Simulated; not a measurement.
# Sc2Os: one candidate of a structure search, part 2 of 2

Where does this trial cell of Sc2Os go when cell and atoms are let free?

DFT PBE, scalar-relativistic, plane waves, PAW.

## Step 4: Spin check on a coarse mesh

Input file input.yaml:

```yaml
crystal:
  lattice:
    - [2.9449816032, 0.0, 0.0]
    - [0.0, 2.9449816032, 0.0]
    - [0.0, 0.0, 13.8839463961]
  atoms:
    - { symbol: Sc, position: [0.5, 0.0, 0.7955621081], spin: 1.0 }
    - { symbol: Sc, position: [0.0, 0.5, 0.5920825913], spin: 1.0 }
    - { symbol: Sc, position: [0.5, 0.0, 0.4079174087], spin: 1.0 }
    - { symbol: Sc, position: [0.0, 0.5, 0.2044378919], spin: 1.0 }
    - { symbol: Os, position: [0.5, 0.0, 0.0581166576], spin: 1.0 }
    - { symbol: Os, position: [0.0, 0.5, 0.9418833424], spin: 1.0 }
basis:
  ecutwfc: 420
kpoints:
  mp_grid: { grid: [6, 6, 2] }
hamiltonian:
  xc: pbe
scf:
  occupations: { method: gaussian, width: 0.1 }
  lower_state_search: "off"
output:
  forces: true
  stress: true
  eigenvalues: true
  populations: true
magnetization:
  spin_polarized: true
```

The run is started by

```bash
$ dft run input.yaml --threads 1 --pin off --max-ram 2560MiB --backend cpu --events-out ev --progress --plain --runs-dir out
```

Standard output (excerpt; [...] marks lines left out):

```text
[...]
SCF converged after 17 iterations
Magnetization: 0.4623 μB (38.2311 up, 37.7689 down)
Absolute magnetization: 0.4626 μB (∫|ρ↑−ρ↓|, with the PAW one-centre terms)
Spin contamination: 0.0043 ħ² per cell (⟨S²⟩ above its minimum at these occupations)
Per-site moments (μB) at R_I (Å): [(0.02522061933317012, 1.200050079340244), (0.10213775275859285, 1.2148049113200001), (0.10213775275859281, 1.2148049113200001), (0.025220619333170196, 1.200050079340244), (0.009502499518319376, 1.0867425748731685), (0.009502499518319418, 1.0867425748731685)]
Free energy (F): -31312.386054 eV
[...]
E sigma→0 (E₀):  -31312.370783 eV
Entropy (-TS):   -0.030541 eV (-5.090 meV/atom)
Fermi energy:    13.679605 eV
[...]
--- Forces (eV/Å), atoms counted from 1 ---
  atom   1  Sc     0.00000000     0.00000000     0.01060228
  atom   2  Sc     0.00000000     0.00000000    -0.00661983
  atom   3  Sc     0.00000000     0.00000000     0.00661983
  atom   4  Sc     0.00000000     0.00000000    -0.01060228
  atom   5  Os     0.00000000     0.00000000    -0.00926153
  atom   6  Os     0.00000000     0.00000000     0.00926153
[...]
--- Stress (GPa, compression-positive) ---
       -0.045124       0.000000       0.000000
        0.000000      -0.045124       0.000000
        0.000000       0.000000      -0.047732
  P = ⅓ Tr σ = -0.0460 GPa (-0.460 kbar)
--- Band table (eV; the first three rows and the last of 40) ---
[...]
--- Löwdin populations: 6 sites ---
  site symbol       q [e]    m [muB]
     0     Sc     10.8121     0.0419
     1     Sc     10.8687     0.1600
     2     Sc     10.8687     0.1600
     3     Sc     10.8121     0.0419
     4     Os     15.8756     0.0118
     5     Os     15.8756     0.0118
  spilling = 0.011673 (of n_electrons = 76.000000)
```

Wall time 21 s (1 thread of Arm Neoverse V2, shared host); peak memory 0.48 GiB.

Site by site:

```tsv
atom	moment in the atom's sphere (μB)	Löwdin electrons
Sc1	0.03	10.81
Sc2	0.10	10.87
Sc3	0.10	10.87
Sc4	0.03	10.81
Os5	0.01	15.88
Os6	0.01	15.88
```

The Löwdin counts miss 0.89 of the 76 electrons, which the atomic orbitals do not span, so they are no charges.

The same cell is solved with trial moments on Os and Sc. The largest site moment that stays is 0.10 μB and the cell's total 0.46 μB. The workflow keeps spin only above 0.25 μB on a site, so the next run goes without spin, although a moment survived, so a magnetic state may lie a little lower.

## Step 5: Final relaxation

The end of the coarse run is made exact in the group found at a tolerance of 0.06 Å and reduced to its primitive cell.

Input file input.yaml:

```yaml
crystal:
  lattice:
    - [2.9449816032, 0.0, 0.0]
    - [0.0, 2.9449816032, 0.0]
    - [0.0, 0.0, 13.8839463961]
  atoms:
    - { symbol: Sc, position: [0.5, 0.0, 0.7955621081] }
    - { symbol: Sc, position: [0.0, 0.5, 0.5920825913] }
    - { symbol: Sc, position: [0.5, 0.0, 0.4079174087] }
    - { symbol: Sc, position: [0.0, 0.5, 0.2044378919] }
    - { symbol: Os, position: [0.5, 0.0, 0.0581166576] }
    - { symbol: Os, position: [0.0, 0.5, 0.9418833424] }
basis:
  ecutwfc: 420
kpoints:
  mp_grid: { grid: [12, 12, 4] }
hamiltonian:
  xc: pbe
scf:
  occupations: { method: gaussian, width: 0.1 }
output:
  forces: true
  stress: true
  eigenvalues: true
relax:
  adjacent_minimum: "off"
  f_tol: 0.01
  max_steps: 80
  cell: { stress_tol: 0.05 }
```

The run is started by

```bash
$ dft run input.yaml --threads 1 --pin off --max-ram 2560MiB --backend cpu --events-out ev --progress --plain --runs-dir out
```

Standard output (excerpt; [...] marks lines left out):

```text
Warning: RAYON_NUM_THREADS=1 ignored (pool sized by the plan → 1); use --threads N
[...]
Pseudopotentials: kind: paw
Pseudopotential: Sc, paw, valence charge 11, recommended cutoff 420 eV (normal), Sc.paw
Pseudopotential: Os, paw, valence charge 16, recommended cutoff 420 eV (normal), Os.paw
Functional definition: PBE
[...]
Crystal: 6 atoms, lattice volume = 120.414 Å³
Basis set: ecut = 420 eV, 2283 PW (Γ), exchange–correlation on 40×40×192 points (8 copies of the dense FFT grid, shifted against one another)
Bands: 46, of which v1, the nominal top of the filled ones, is band 38 counted from 1 (37 counted from 0)
Symmetry: 16 space group operations
Space group: P4/nmm (ITA 129), of the structure as read, at distance tolerance 4.9e-5 Å
k-points: 84 of 576
[...]
SCF iter   1: F=—  HF=-31313.078882 eV  |F-HF|=—  |Δ(HF+E_count)|=         —  Δρ=3.71e-2  dr2=3.72e1  ethr=1.77e-3  ⟨swp⟩=5.6  Hψ=13300  notcnv=0
[...]
        0.000000       0.000325       0.000000
        0.000000       0.000000      -0.002656
  P = ⅓ Tr σ = -0.0007 GPa (-0.007 kbar)
--- Band table (eV; the first three rows and the last of 84) ---
[...]
--- Relaxed structure (3 steps of the walk, 3 accepted, 1 SCFs on fresh bases) ---
  F+E_penalty+E_count = -31312.35066195 eV   max|allowed force component| = 3.805e-3 eV/Å   (the final SCF, on the basis selected at the relaxed cell)
  cell:  # Å, volume = 120.3749 Å³
    - [2.9446709336418344, 7.17866558329573e-36, 0.0]
    - [7.17866558329573e-36, 2.9446709336418344, 0.0]
    - [0.0, 0.0, 13.882331959358561]
  atoms:
    - { symbol: Sc, position: [0.5, 8.5152358134575e-38, 0.7956315271729916] }
    - { symbol: Sc, position: [6.173545964756691e-36, 0.5, 0.5915370958319309] }
    - { symbol: Sc, position: [0.5, 1.1069806557494757e-36, 0.40846290416806913] }
    - { symbol: Sc, position: [-9.79252118547613e-37, 0.5, 0.20436847282700848] }
    - { symbol: Os, position: [0.5, 3.406094325383002e-37, 0.05812126200193545] }
    - { symbol: Os, position: [-6.854764829833292e-36, 0.5, 0.9418787379980644] }
```

Run time: 79 s. Hardware: 1 thread of Arm Neoverse V2, shared host; peak memory 0.6 GiB.

Relaxation path:

| step | E - E(step 1) (eV/cell) | largest force component (eV/Å) | pressure (GPa) | volume (Å³) |
| --- | --- | --- | --- | --- |
| 1 | 0.0000 | 0.0466 | -0.07 | 120.41 |
| 2 | 0.0000 | 0.0475 | 0.09 | 120.33 |
| 3 | -0.0004 | 0.0038 | 0.00 | 120.37 |
| 4 | -0.0004 | 0.0038 | 0.00 | 120.37 |

Step 1 is the start. Step 4 repeats the geometry before it on a plane-wave basis chosen anew for that cell, so its energy need not be comparable with the rows above.

|  | before | after | change |
| --- | --- | --- | --- |
| a (Å) | 2.945 | 2.945 | 0.0 % |
| b (Å) | 2.945 | 2.945 | 0.0 % |
| c (Å) | 13.884 | 13.882 | 0.0 % |
| volume (Å³/atom) | 20.07 | 20.06 | 0.0 % |
| shortest distance (Å) | 2.635 | 2.634 | 0.0 % |
| space group (0.01 Å) | P4/nmm | P4/nmm | same |

Forces and stress were held to the start's 16 operations: a distortion of lower symmetry was not tested.

## Step 6: Variant: accuracy low, ecutwfc left out

Input file input.yaml:

```yaml
crystal:
  lattice:
    - [2.9446709336, 0.0, 0.0]
    - [0.0, 2.9446709336, 0.0]
    - [0.0, 0.0, 13.8823319594]
  atoms:
    - { symbol: Sc, position: [0.5, 0.0, 0.7956315272] }
    - { symbol: Sc, position: [0.0, 0.5, 0.5915370958] }
    - { symbol: Sc, position: [0.5, 0.0, 0.4084629042] }
    - { symbol: Sc, position: [0.0, 0.5, 0.2043684728] }
    - { symbol: Os, position: [0.5, 0.0, 0.058121262] }
    - { symbol: Os, position: [0.0, 0.5, 0.941878738] }
kpoints:
  mp_grid: { grid: [12, 12, 4] }
hamiltonian:
  xc: pbe
scf:
  occupations: { method: gaussian, width: 0.1 }
output:
  forces: true
  eigenvalues: true
  stress: true
accuracy: low
```

The run is started by

```bash
$ dft run input.yaml --threads 1 --pin off --max-ram 2560MiB --backend cpu --events-out ev --progress --plain --runs-dir out
```

Standard output (excerpt; [...] marks lines left out):

```text
Warning: RAYON_NUM_THREADS=1 ignored (pool sized by the plan → 1); use --threads N
[...]
Pseudopotentials: kind: paw
Pseudopotential: Sc, paw, valence charge 11, recommended cutoff 420 eV (normal), Sc.paw
Pseudopotential: Os, paw, valence charge 16, recommended cutoff 420 eV (normal), Os.paw
Functional definition: PBE
[...]
Crystal: 6 atoms, lattice volume = 120.375 Å³
Basis set: ecut = 420 eV, 2283 PW (Γ), exchange–correlation on 40×40×192 points (8 copies of the dense FFT grid, shifted against one another)
Bands: 46, of which v1, the nominal top of the filled ones, is band 38 counted from 1 (37 counted from 0)
Symmetry: 16 space group operations
Space group: P4/nmm (ITA 129), of the structure as read, at distance tolerance 4.9e-5 Å
k-points: 84 of 576
[...]
SCF iter   1: F=—  HF=-31313.088560 eV  |F-HF|=—  |Δ(HF+E_count)|=         —  Δρ=3.72e-2  dr2=3.74e1  ethr=1.77e-3  ⟨swp⟩=5.7  Hψ=13316  notcnv=0
[...]
SCF iter   8: F=-31312.350662 eV  HF=-31312.350662 eV  |F-HF|=1.61e-8  |Δ(HF+E_count)|=   2.49e-7  Δρ=5.36e-6  dr2=3.92e-8  ethr=1.32e-10  ⟨swp⟩=9.5  Hψ=16372  notcnv=0
[...]
SCF converged after 8 iterations
Free energy (F): -31312.350662 eV
[...]
E sigma→0 (E₀):  -31312.329440 eV
Entropy (-TS):   -0.042445 eV (-7.074 meV/atom)
Fermi energy:    13.689343 eV
[...]
--- Forces (eV/Å), atoms counted from 1 ---
  atom   1  Sc     0.00000000     0.00000000    -0.00087756
  atom   2  Sc     0.00000000     0.00000000    -0.00090545
  atom   3  Sc     0.00000000     0.00000000     0.00090545
  atom   4  Sc     0.00000000     0.00000000     0.00087756
  atom   5  Os     0.00000000     0.00000000    -0.00383875
  atom   6  Os     0.00000000     0.00000000     0.00383875
[...]
--- Stress (GPa, compression-positive) ---
        0.000172       0.000000       0.000000
        0.000000       0.000172       0.000000
        0.000000       0.000000      -0.002655
  P = ⅓ Tr σ = -0.0008 GPa (-0.008 kbar)
--- Band table (eV; the first three rows and the last of 84) ---
[...]
```

It took 20 s on 1 thread of Arm Neoverse V2, shared host; peak memory 0.57 GiB.

```tsv
run	ending	energy change	pressure (GPa)	gap (eV)	force (eV/Å)	cycles	time
step 5	converged	0	0.0	0.00	0.00	-	79 s
variant	converged	0.0 meV/atom	0.0	0.00	0.00	8	20 s
```

The changed keys (accuracy and ecutwfc) make no visible difference here (energy 0.0 meV/atom).

## Step 7: Results

What follows sums up all 2 parts. Changes of volume or cell count from the first structure of part 1.

```
                              quantity                                                                       value
symmetry at the end (tolerance 0.05 Å)                                                space group P4/nmm (No. 129)
                     conventional cell  a = 2.945 Å, b = 2.945 Å, c = 13.882 Å, α = 90.00°, β = 90.00°, γ = 90.00°
                                volume                                                               20.06 Å³/atom
              energy over the elements                                                                0.00 eV/atom
                       gap on the mesh                                                                none (metal)
```

The space group P4/nmm (No. 129) is kept, and the volume per atom shrinks by 2.5 % from the first guess. The formation energy of this structure is too near zero to say whether it is bound against the elements. No finished test with a distortion of lower symmetry is shown, so the end may be a saddle point. Spin-orbit coupling is left out for Os. Other magnetic orders were not searched.
